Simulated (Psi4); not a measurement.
# AlGeH4Cl (SMILES [Cl][AlH][GeH3]) at r2SCAN/def2-SVP

What is the vertical singlet–triplet gap of AlGeH4Cl at r2SCAN/def2-SVP? 

The calculation is run with Psi4 1.11.

### 1 The system as given

The species is AlGeH4Cl (7 atoms), meant as a singlet with charge 0. SMILES: `[Cl][AlH][GeH3]`. The coordinates come from a PBE0-D4/def2-TZVP relaxation.

Bond lengths: Cl1–Al2 2.102 Å, Al2–Ge3 2.467 Å, Al2–H4 1.580 Å, Ge3–H5 1.540 Å, Ge3–H6 1.540 Å, Ge3–H7 1.540 Å. Angles: Cl1–Al2–Ge3 116.8°, Cl1–Al2–H4 116.5°, Ge3–Al2–H4 126.7°, Al2–Ge3–H5 111.0°, Al2–Ge3–H6 111.0°, Al2–Ge3–H7 112.3°, H5–Ge3–H6 107.2°, H5–Ge3–H7 107.6°, H6–Ge3–H7 107.6°.

### 2 Energy and forces at r2SCAN/def2-SVP

Contents of alclgeh4.xyz:

```xyz
7
AlClGeH4
Cl    -2.499300    -1.527200    -0.126900
Al    -0.425400    -1.314700     0.144500
Ge     0.501100     0.959800    -0.093300
H      0.379500    -2.632000     0.480000
H      0.225700     1.522500    -1.499900
H     -0.144000     1.926400     0.916800
H      2.023700     0.997300     0.133100
```

Contents of calc.py:

```python
import psi4

psi4.set_memory('1600 MB')
psi4.set_num_threads(1)
psi4.core.set_output_file('output.dat', False)

with open('alclgeh4.xyz') as f:
    atoms = ''.join(f.readlines()[2:])
molecule = psi4.geometry('0 1\n' + atoms + 'symmetry c1\nno_reorient\nno_com')

psi4.set_options({
    'basis': 'def2-SVP',
    'reference': 'rks',
    'puream': True,
    'e_convergence': 1e-09,
    'd_convergence': 1e-08,
    'scf_type': 'pk',
    'dft_radial_points': 99,
    'dft_spherical_points': 590,
})

e_tot, wfn = psi4.gradient("r2scan", return_wfn=True)
psi4.oeprop(wfn, "DIPOLE", "WIBERG_LOWDIN_INDICES", "MULLIKEN_CHARGES", title="R2SCAN")
print('gradient / Eh bohr^-1')
print(e_tot.np.round(6))
print(f'energy = {wfn.energy():.10f} Eh')
for k, v in sorted(psi4.core.scalar_variables().items()):
    print(f'{k:45s} {v:18.10f}')
```

Started as:

```bash
python calc.py
```

output.dat (excerpt; [...] marks lines left out):

```text
[...]
  Running in c1 symmetry.
[...]
  Nuclear repulsion =  276.638620203239896
[...]
  Multiplicity = 1
[...]
  Nalpha       = 33
  Nbeta        = 33
[...]
    Number of basis functions: 88
[...]
   @RKS iter   1: -2779.91855753321988   -1.65525e+00   2.83488e-02 ADIIS/DIIS
[...]
   @RKS iter  13: -2781.55055291039298   -2.72848e-12   2.35657e-09 DIIS
[...]
    Orbital Energies [Eh]
    ---------------------
    Doubly Occupied:
       1A   -398.103816     2A   -101.160165     3A    -55.793149
       4A    -49.571204     5A    -44.072502     6A    -44.072462
       7A    -44.072417     8A     -9.361283     9A     -7.107948
      10A     -7.104614    11A     -7.103388    12A     -6.151121
      13A     -4.304197    14A     -4.304070    15A     -4.303832
      16A     -4.107956    17A     -2.653234    18A     -2.646780
      19A     -2.643262    20A     -1.116805    21A     -1.116680
      22A     -1.114868    23A     -1.113896    24A     -1.113854
      25A     -0.771663    26A     -0.525733    27A     -0.399994
      28A     -0.332279    29A     -0.323121    30A     -0.315643
      31A     -0.309587    32A     -0.308602    33A     -0.254593
[...]
  @RKS Final Energy: -2781.55055291039298
   => Energetics <=
    Nuclear Repulsion Energy =            276.6386202032398955
    One-Electron Energy =               -4421.2975847609195625
    Two-Electron Energy =                1490.5017525235216453
    DFT Exchange-Correlation Energy =    -127.3933408762352144
    Empirical Dispersion Energy =           0.0000000000000000
    VV10 Nonlocal Energy =                  0.0000000000000000
    Total Energy =                      -2781.5505529103929803
[...]
  -Total Gradient:
     Atom            X                  Y                   Z
    ------   -----------------  -----------------  -----------------
       1        0.003593711222     0.000682052342     0.000418599978
       2       -0.003812075757    -0.002773312507    -0.000105670092
       3        0.000126881926     0.002380292999    -0.000369103165
       4       -0.000445911881     0.000740200162    -0.000188221987
       5       -0.000105567478    -0.000358916813    -0.000287873072
       6       -0.000198427205    -0.000258071618     0.000337166616
       7        0.000296567459    -0.000502658750     0.000129698633
[...]
 Multipole Moments:
 ------------------------------------------------------------------------------------
     Multipole            Electronic (a.u.)      Nuclear  (a.u.)        Total (a.u.)
 ------------------------------------------------------------------------------------
 L = 1.  Multiply by 2.5417464519 to convert [e a0] to [Debye]
 Dipole X            :         56.1470637          -55.7435192            0.4035445
 Dipole Y            :         19.9080256          -19.8906903            0.0173353
 Dipole Z            :          6.1691005           -6.1121302            0.0569704
 Magnitude           :                                                    0.4079146
[...]
  Mulliken Charges: (a.u.)
   Center  Symbol    Alpha    Beta     Spin     Total
       1    CL     8.64544  8.64544  0.00000 -0.29088
       2    AL     6.17550  6.17550  0.00000  0.64899
       3    GE    16.03692 16.03692  0.00000 -0.07383
       4     H     0.57982  0.57982  0.00000 -0.15964
       5     H     0.51943  0.51943  0.00000 -0.03886
       6     H     0.51941  0.51941  0.00000 -0.03882
       7     H     0.52348  0.52348  0.00000 -0.04696
   Total alpha = 33.00000, Total beta = 33.00000, Total charge = -0.00000
  Wiberg Bond Indices using Orthogonal Lowdin Orbitals:
[...]
```

The script printed:

```text
gradient / Eh bohr^-1
[[ 0.003594  0.000682  0.000419]
 [-0.003812 -0.002773 -0.000106]
 [ 0.000127  0.00238  -0.000369]
 [-0.000446  0.00074  -0.000188]
 [-0.000106 -0.000359 -0.000288]
 [-0.000198 -0.000258  0.000337]
 [ 0.000297 -0.000503  0.00013 ]]
energy = -2781.5505529104 Eh
CURRENT ENERGY                                  -2781.5505529104
CURRENT REFERENCE ENERGY                        -2781.5505529104
DD SOLVATION ENERGY                                 0.0000000000
DFT FUNCTIONAL TOTAL ENERGY                     -2781.5505529104
DFT TOTAL ENERGY                                -2781.5505529104
DFT VV10 ENERGY                                     0.0000000000
DFT XC ENERGY                                    -127.3933408762
GRID ELECTRONS ALPHA                               32.9999993754
GRID ELECTRONS BETA                                32.9999993754
GRID ELECTRONS TOTAL                               65.9999987507
NUCLEAR REPULSION ENERGY                          276.6386202032
ONE-ELECTRON ENERGY                             -4421.2975847609
PCM POLARIZATION ENERGY                             0.0000000000
PE ENERGY                                           0.0000000000
SCF ITERATION ENERGY                            -2781.5505529104
SCF ITERATIONS                                     13.0000000000
SCF TOTAL ENERGY                                -2781.5505529104
TWO-ELECTRON ENERGY                              1490.5017525235
XC GRID RADIAL POINTS                              99.0000000000
XC GRID SPHERICAL POINTS                          590.0000000000
XC GRID TOTAL POINTS                           387703.0000000000
```

Wall time 50 s (1 thread of Intel Xeon Platinum 8259CL at 2.50GHz (Skylake/Cascade Lake), shared host); peak memory 0.92 GiB.

### 3 The triplet: the energy at U-r2SCAN/def2-SVP

Contents of input.in:

```
memory 1600 MB

molecule m {
  0 3
  Cl
  Al 1 R2
  Ge 2 R3 1 A3
  H 2 R4 1 A4 3 D4
  H 3 R5 2 A5 4 D5
  H 3 R6 5 A6 2 D6
  H 3 R7 6 A7 5 D7

  R2 = 2.10235
  R3 = 2.467448
  A3 = 116.81684
  R4 = 1.57978
  A4 = 116.47063
  D4 = -179.98333
  R5 = 1.539805
  A5 = 110.96145
  D5 = 120.14958
  R6 = 1.539731
  A6 = 107.15321
  D6 = -121.30659
  R7 = 1.539797
  A7 = 107.61051
  D7 = 115.45923
  symmetry c1
}

set basis def2-SVP
set reference uks
set puream true
set e_convergence 1e-09
set d_convergence 1e-08
set scf_type pk
set dft_radial_points 99
set dft_spherical_points 590
set maxiter 100

e_tot, wfn = energy('r2scan', return_wfn=True)
oeprop(wfn, 'QUADRUPOLE', 'MAYER_INDICES', 'DIPOLE')
```

Started as:

```bash
psi4 -n 1 input.in input.out
```

input.out (excerpt; [...] marks lines left out):

```text
[...]
  Running in c1 symmetry.
[...]
  Nuclear repulsion =  276.638634819285130
[...]
  Multiplicity = 3
[...]
  Nalpha       = 34
  Nbeta        = 32
[...]
    Number of basis functions: 88
[...]
   @UKS iter   1: -2779.55592796395558   -1.29262e+00   2.87365e-02 DIIS/ADIIS
[...]
   @UKS iter  17: -2781.40934040236516   -4.54747e-13   6.27927e-09 DIIS
[...]
   @S^2 Observed:                2.004563843E+00
[...]
  @UKS Final Energy: -2781.40934040236516
   => Energetics <=
    Nuclear Repulsion Energy =            276.6386348192851301
    One-Electron Energy =               -4419.6893235078969155
    Two-Electron Energy =                1488.9784534946486474
    DFT Exchange-Correlation Energy =    -127.3371052084022637
    Empirical Dispersion Energy =           0.0000000000000000
    VV10 Nonlocal Energy =                  0.0000000000000000
    Total Energy =                      -2781.4093404023651601
[...]
 Multipole Moments:
 ------------------------------------------------------------------------------------
     Multipole            Electronic (a.u.)      Nuclear  (a.u.)        Total (a.u.)
 ------------------------------------------------------------------------------------
 L = 1.  Multiply by 2.5417464519 to convert [e a0] to [Debye]
 Dipole X            :          0.0008522           -0.0013303           -0.0004780
 Dipole Y            :         -6.0166604            5.3002252           -0.7164352
 Dipole Z            :          4.0801849           -3.3100416            0.7701433
 Magnitude           :                                                    1.0518557
 L = 2.  Multiply by 1.3450342976 to convert [e a0^2] to [Debye ang]
 Quadrupole XX       :        -46.8473064           10.9636092          -35.8836971
 Quadrupole XY       :         -0.0017641           -0.0022193           -0.0039834
[...]
```

Wall time 77 s (1 thread of Intel Xeon Platinum 8259CL at 2.50GHz (Skylake/Cascade Lake), shared host); peak memory 0.92 GiB.

### 4 Results

At r2SCAN/def2-SVP:

```
                                        quantity           value
                           singlet: total energy  -2781.55055 Eh
                          singlet: dipole moment          1.04 D
                            singlet: HOMO energy        -6.93 eV
                            singlet: LUMO energy        -2.42 eV
                          singlet: HOMO–LUMO gap         4.51 eV
               singlet: largest force on an atom      0.242 eV/Å
                           triplet: total energy  -2781.40934 Eh
                          triplet: dipole moment          2.67 D
     triplet: HOMO energy (highest over α and β)        -3.40 eV
                                   triplet: ⟨S²⟩           2.005
vertical energy of the triplet above the singlet        3.843 eV
```

What this shows: At this shape the triplet lies 3.84 eV (89 kcal/mol) above the singlet. Mulliken charges (singlet) run from -0.29 on Cl1 to +0.65 on Al2; they depend strongly on the basis.
